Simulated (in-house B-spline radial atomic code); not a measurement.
# Sg³⁶⁺: excited configurations in jj coupling

Aim: the energies of several excited configurations of Sg³⁶⁺ above a reference configuration, each from its own self-consistent run.

Method: Dirac-Hartree-Fock, average of configuration, Fermi nucleus, basis-set limit. Code: in-house B-spline radial atomic code version 1.

## (1) Starting point

```
element       : seaborgium (Z = 106)
charge        : +36
electrons     : 70
configuration : 1s2 2s2 2p6 3s2 3p6 3d10 4s2 4p6 4d10 4f14 5s2 5p6 5d-2
Hamiltonian   : Dirac-Coulomb
nucleus       : Fermi, rms radius 5.967 fm
```

In configurations, a minus sign after the shell means j = l − 1/2 and a plus sign j = l + 1/2; the count of electrons follows.

Settings, as recorded:

```ini
Z = 106
electrons = 70.0
configuration = 1s2 2s2 2p6 3s2 3p6 3d10 4s2 4p6 4d10 4f14 5s2 5p6 5d-2
hamiltonian = dirac
method = hf
spin_polarised = False
nucleus = fermi
rms_radius = 5.966643181944908
mass_number = 269
atomic_mass = 269.128495
speed_of_light = 137.035999084
```

The reference is known from an earlier run: -40120.913876 hartree in all. Up to eight levels, counted from the top:

```
orbital  occupation  energy (eV)  <r> (bohr)
  4d3/2           4     -2486.95      0.2775
  4d5/2           6     -2389.53      0.2882
  4f5/2           6     -1936.14      0.2669
  4f7/2           8     -1907.95      0.2717
  5s1/2           2     -1658.78      0.4823
  5p1/2           2     -1555.21      0.4885
  5p3/2           4     -1372.08      0.5473
  5d3/2           2     -1223.93      0.5620
```

## (2) Run with 1s2 2s2 2p6 3s2 3p6 3d10 4s2 4p6 4d10 4f14 5s2 5p6 5d+1 8d-1

Changes to the settings of step 1:

```diff
@@ -2,3 +2,3 @@
 electrons = 70.0
-configuration = 1s2 2s2 2p6 3s2 3p6 3d10 4s2 4p6 4d10 4f14 5s2 5p6 5d-2
+configuration = 1s2 2s2 2p6 3s2 3p6 3d10 4s2 4p6 4d10 4f14 5s2 5p6 5d+1 8d-1
 hamiltonian = dirac
```

From the run's result record (rounded, not every field):

```text
{
  "status": "converged",
  "iterations": 9,
  "energy [hartree]": {"total": -40088.8153091, "kinetic": 54236.2262355, "nuclear": -105056.418562, "coulomb": 11288.2883292, "exact_exchange": -556.911311801},
  "breit [hartree]": {"gaunt": 71.05444, "retardation": -7.28838, "frequency_dependence": -1.991549},
  "qed [hartree]": {"self_energy": 65.10346, "uehling": -20.79508, "wichmann_kroll": 1.268157},
  "recoil [hartree]": 0.04258593,
  "total_with_corrections [hartree]": -39981.4216802,
  "orbitals [hartree, bohr; first row names the columns]": [
    ["name", "occ", "eps", "<r>"],
    ["1s1/2", 2.0, -6148.6903, 0.010878],
    ["2s1/2", 2.0, -1260.677, 0.044684],
    ["2p1/2", 2.0, -1223.2416, 0.035284],
    ["2p3/2", 4.0, -930.05801, 0.047581],
    ["3s1/2", 2.0, -368.24278, 0.11736],
    ["3p1/2", 2.0, -350.90154, 0.1092],
    ["3p3/2", 4.0, -280.14303, 0.13094],
    ["3d3/2", 4.0, -253.66294, 0.11211],
    ["3d5/2", 6.0, -240.84281, 0.11821],
    ["4s1/2", 2.0, -133.91214, 0.25101],
    ["4p1/2", 2.0, -125.63506, 0.24717],
    ["4p3/2", 4.0, -105.39918, 0.28533],
    ["4d3/2", 4.0, -92.517229, 0.27734],
    ["4d5/2", 6.0, -89.029024, 0.28783],
    ["4f5/2", 6.0, -72.330159, 0.2664],
    ["4f7/2", 8.0, -71.326666, 0.2713],
    ["5s1/2", 2.0, -61.919408, 0.4807],
    ["5p1/2", 2.0, -57.890559, 0.48609],
    ["5p3/2", 4.0, -51.390933, 0.54477],
    ["5d5/2", 1.0, -44.748802, 0.57426],
    ["8d3/2", 1.0, -13.957965, 1.92]
  ],
  "sum_r [bohr^k]": {"-1": 991.6068, "1": 17.85637, "2": 9.917282},
  "energy_minus_base [hartree]": 32.0985668,
  "energy_minus_base_with_corrections [hartree]": 32.056619
}
```

Wall time 1.1 s (1 thread, shared host).

energy_minus_base is the energy less that of the reference run.

Radial density 4πr²n(r) and radial functions P(r) = rR(r):

```
r (bohr)      4πr²n    5d5/2    8d3/2
 0.00140      73.64   0.0001   0.0002
 0.00219      110.7   0.0004   0.0005
 0.00343      151.1   0.0013   0.0012
 0.00535      178.8   0.0043   0.0034
 0.00836      176.8   0.0140   0.0092
  0.0131      156.4   0.0438   0.0250
  0.0204      171.2   0.1228   0.0628
  0.0319      211.3   0.3009   0.1405
  0.0498      182.0   0.5783   0.2471
  0.0777      193.3   0.7117   0.2649
   0.121      187.3   0.1721  -0.0067
   0.190      143.3  -0.8631  -0.3633
   0.296      127.0  -0.4990   0.0299
   0.463      44.12   1.2932   0.4265
   0.723      10.17   1.2564  -0.5474
    1.13     0.4045   0.2016   0.5309
    1.76     0.2711   0.0034  -0.5205
    2.75     0.2447   0.0000  -0.4947
    4.30  3.878e-05   0.0000  -0.0062
    6.72  1.860e-09   0.0000   0.0000
```

On the record's full grid the radial density has clear maxima near r = 0.0067, 0.032, 0.097, 0.24, 2.2 bohr.

X-ray form factor of the spherical density:

```
sinθ/λ (1/Å)  f (electrons)
           0         70.000
         0.1         69.305
         0.2         67.565
         0.3         65.336
         0.4         62.777
         0.6         56.406
         0.8         49.402
           1         42.836
         1.4         32.253
         1.8         24.959
         2.5         17.323
           4         11.165
           6          6.587
```

## (3) Run with 1s2 2s2 2p6 3s2 3p6 3d10 4s2 4p6 4d-3 4d+6 4f14 5s2 5p6 5d+2 8p+1

Changes to the settings of step 2:

```diff
@@ -2,3 +2,3 @@
 electrons = 70.0
-configuration = 1s2 2s2 2p6 3s2 3p6 3d10 4s2 4p6 4d10 4f14 5s2 5p6 5d+1 8d-1
+configuration = 1s2 2s2 2p6 3s2 3p6 3d10 4s2 4p6 4d-3 4d+6 4f14 5s2 5p6 5d+2 8p+1
 hamiltonian = dirac
```

Main fields:

```text
{
  "status": "converged",
  "iterations": 9,
  "energy [hartree]": {"total": -40042.5382552, "kinetic": 54185.8012632, "nuclear": -104888.332176, "coulomb": 11211.3371611, "exact_exchange": -551.34450302},
  "breit [hartree]": {"gaunt": 70.94189, "retardation": -7.278742, "frequency_dependence": -1.995499},
  "qed [hartree]": {"self_energy": 65.11937, "uehling": -20.79827, "wichmann_kroll": 1.268352},
  "recoil [hartree]": 0.04261143,
  "total_with_corrections [hartree]": -39935.2385408,
  "orbitals [hartree, bohr; first row names the columns]": [
    ["name", "occ", "eps", "<r>"],
    ["1s1/2", 2.0, -6150.3169, 0.010878],
    ["2s1/2", 2.0, -1262.2649, 0.044681],
    ["2p1/2", 2.0, -1224.7978, 0.03528],
    ["2p3/2", 4.0, -931.66709, 0.047576],
    ["3s1/2", 2.0, -369.59107, 0.11732],
    ["3p1/2", 2.0, -352.24831, 0.10916],
    ["3p3/2", 4.0, -281.4679, 0.13088],
    ["3d3/2", 4.0, -254.94163, 0.11219],
    ["3d5/2", 6.0, -242.22241, 0.11813],
    ["4s1/2", 2.0, -134.8474, 0.25051],
    ["4p1/2", 2.0, -126.37582, 0.24661],
    ["4p3/2", 4.0, -106.27324, 0.2845],
    ["4d3/2", 3.0, -93.409416, 0.27621],
    ["4d5/2", 6.0, -89.954048, 0.28664],
    ["4f5/2", 6.0, -73.149521, 0.26487],
    ["4f7/2", 8.0, -72.303964, 0.26977],
    ["5s1/2", 2.0, -62.377221, 0.47859],
    ["5p1/2", 2.0, -58.286106, 0.48381],
    ["5p3/2", 4.0, -51.807798, 0.54185],
    ["5d5/2", 2.0, -45.060732, 0.57061],
    ["8p3/2", 1.0, -14.966561, 1.8392]
  ],
  "sum_r [bohr^k]": {"-1": 990.0211, "1": 18.00669, "2": 9.787683},
  "energy_minus_base [hartree]": 78.3756208,
  "energy_minus_base_with_corrections [hartree]": 78.2397585
}
```

It took 1.1 s on 1 thread, shared host.

## (4) 1s2 2s2 2p6 3s2 3p6 3d10 4s2 4p6 4d10 4f14 5s2 5p6 5d+1 9s1

Changes to the settings of step 3:

```diff
@@ -2,3 +2,3 @@
 electrons = 70.0
-configuration = 1s2 2s2 2p6 3s2 3p6 3d10 4s2 4p6 4d-3 4d+6 4f14 5s2 5p6 5d+2 8p+1
+configuration = 1s2 2s2 2p6 3s2 3p6 3d10 4s2 4p6 4d10 4f14 5s2 5p6 5d+1 9s1
 hamiltonian = dirac
```

Main fields:

```text
{
  "status": "converged",
  "iterations": 9,
  "energy [hartree]": {"total": -40087.1658787, "kinetic": 54236.4762517, "nuclear": -105048.005653, "coulomb": 11281.2627368, "exact_exchange": -556.899214533},
  "breit [hartree]": {"gaunt": 71.05461, "retardation": -7.28831, "frequency_dependence": -1.991485},
  "qed [hartree]": {"self_energy": 65.11197, "uehling": -20.79798, "wichmann_kroll": 1.268319},
  "recoil [hartree]": 0.04258656,
  "total_with_corrections [hartree]": -39979.7661673,
  "orbitals [hartree, bohr; first row names the columns]": [
    ["name", "occ", "eps", "<r>"],
    ["1s1/2", 2.0, -6148.7964, 0.010878],
    ["2s1/2", 2.0, -1260.7929, 0.044684],
    ["2p1/2", 2.0, -1223.3526, 0.035284],
    ["2p3/2", 4.0, -930.17305, 0.047581],
    ["3s1/2", 2.0, -368.35269, 0.11736],
    ["3p1/2", 2.0, -351.00935, 0.1092],
    ["3p3/2", 4.0, -280.25006, 0.13094],
    ["3d3/2", 4.0, -253.76861, 0.11211],
    ["3d5/2", 6.0, -240.95129, 0.11821],
    ["4s1/2", 2.0, -134.01458, 0.25099],
    ["4p1/2", 2.0, -125.73374, 0.24716],
    ["4p3/2", 4.0, -105.49814, 0.28532],
    ["4d3/2", 4.0, -92.612564, 0.27733],
    ["4d5/2", 6.0, -89.127716, 0.28781],
    ["4f5/2", 6.0, -72.428001, 0.26638],
    ["4f7/2", 8.0, -71.42566, 0.27128],
    ["5s1/2", 2.0, -62.011897, 0.48062],
    ["5p1/2", 2.0, -57.977868, 0.48606],
    ["5p3/2", 4.0, -51.479277, 0.54468],
    ["5d5/2", 1.0, -44.835823, 0.57413],
    ["9s1/2", 1.0, -12.308354, 2.2626]
  ],
  "sum_r [bohr^k]": {"-1": 991.5275, "1": 18.19766, "2": 11.48799},
  "energy_minus_base [hartree]": 33.7479972,
  "energy_minus_base_with_corrections [hartree]": 33.7121319
}
```

Run time: 1.1 s. Hardware: 1 thread, shared host.

## (5) Run with 1s2 2s2 2p6 3s2 3p6 3d10 4s2 4p6 4d-3 4d+6 4f14 5s2 5p6 5d-1 5d+1 5f-1

Changes to the settings of step 4:

```diff
@@ -2,3 +2,3 @@
 electrons = 70.0
-configuration = 1s2 2s2 2p6 3s2 3p6 3d10 4s2 4p6 4d10 4f14 5s2 5p6 5d+1 9s1
+configuration = 1s2 2s2 2p6 3s2 3p6 3d10 4s2 4p6 4d-3 4d+6 4f14 5s2 5p6 5d-1 5d+1 5f-1
 hamiltonian = dirac
```

Main fields:

```text
{
  "status": "converged",
  "iterations": 9,
  "energy [hartree]": {"total": -40065.8906747, "kinetic": 54209.8481686, "nuclear": -105012.900852, "coulomb": 11288.9848201, "exact_exchange": -551.822811766},
  "breit [hartree]": {"gaunt": 70.95493, "retardation": -7.278109, "frequency_dependence": -1.992567},
  "qed [hartree]": {"self_energy": 65.11003, "uehling": -20.7972, "wichmann_kroll": 1.268284},
  "recoil [hartree]": 0.04261778,
  "total_with_corrections [hartree]": -39958.5826852,
  "orbitals [hartree, bohr; first row names the columns]": [
    ["name", "occ", "eps", "<r>"],
    ["1s1/2", 2.0, -6149.1245, 0.010878],
    ["2s1/2", 2.0, -1261.0417, 0.044681],
    ["2p1/2", 2.0, -1223.603, 0.03528],
    ["2p3/2", 4.0, -930.4261, 0.047576],
    ["3s1/2", 2.0, -368.36717, 0.11733],
    ["3p1/2", 2.0, -351.04056, 0.10917],
    ["3p3/2", 4.0, -280.24438, 0.13089],
    ["3d3/2", 4.0, -253.76573, 0.11219],
    ["3d5/2", 6.0, -240.97801, 0.11815],
    ["4s1/2", 2.0, -133.71653, 0.25063],
    ["4p1/2", 2.0, -125.27226, 0.2467],
    ["4p3/2", 4.0, -105.16146, 0.28474],
    ["4d3/2", 3.0, -92.349787, 0.27633],
    ["4d5/2", 6.0, -88.826874, 0.28698],
    ["4f5/2", 6.0, -72.072027, 0.26527],
    ["4f7/2", 8.0, -71.173527, 0.27018],
    ["5s1/2", 2.0, -61.450972, 0.47999],
    ["5p1/2", 2.0, -57.525094, 0.48578],
    ["5p3/2", 4.0, -50.874206, 0.54416],
    ["5d3/2", 1.0, -45.380355, 0.5587],
    ["5d5/2", 1.0, -44.207821, 0.57385],
    ["5f5/2", 1.0, -37.270285, 0.59421]
  ],
  "sum_r [bohr^k]": {"-1": 991.1963, "1": 16.7787, "2": 6.43801},
  "energy_minus_base [hartree]": 55.0232012,
  "energy_minus_base_with_corrections [hartree]": 54.8956141
}
```

Wall time 1 s (1 thread, shared host).

## (6) The excitation energies

| net move | configuration | energy above the reference (eV) | with Breit, QED, recoil (eV) | largest <r> (bohr) |
| --- | --- | --- | --- | --- |
| 2×5d3/2 → 5d5/2, 8d3/2 | 1s2 2s2 2p6 3s2 3p6 3d10 4s2 4p6 4d10 4f14 5s2 5p6 5d+1 8d-1 | 873.45 | 872.31 | 1.92 |
| 2×5d3/2 → 5d5/2, 9s | 1s2 2s2 2p6 3s2 3p6 3d10 4s2 4p6 4d10 4f14 5s2 5p6 5d+1 9s1 | 918.33 | 917.35 | 2.26 |
| 4d3/2, 5d3/2 → 5d5/2, 5f5/2 | 1s2 2s2 2p6 3s2 3p6 3d10 4s2 4p6 4d-3 4d+6 4f14 5s2 5p6 5d-1 5d+1 5f-1 | 1497.26 | 1493.79 | 0.594 |
| 4d3/2, 2×5d3/2 → 2×5d5/2, 8p3/2 | 1s2 2s2 2p6 3s2 3p6 3d10 4s2 4p6 4d-3 4d+6 4f14 5s2 5p6 5d+2 8p+1 | 2132.71 | 2129.01 | 1.84 |

**Reading.** The energies run from 873.45 eV (2×5d3/2 → 5d5/2, 8d3/2) to 2132.71 eV (4d3/2, 2×5d3/2 → 2×5d5/2, 8p3/2). 2 of them lie more than 2 % above the ionisation threshold that Koopmans' theorem gives (1223.93 eV), where such states can decay by emitting an electron. Two partly filled shells share a symmetry and can mix in the average, which may lower the energy, for: 4d3/2, 5d3/2 → 5d5/2, 5f5/2. These are averages over configurations, without correlation, not spectroscopic levels.
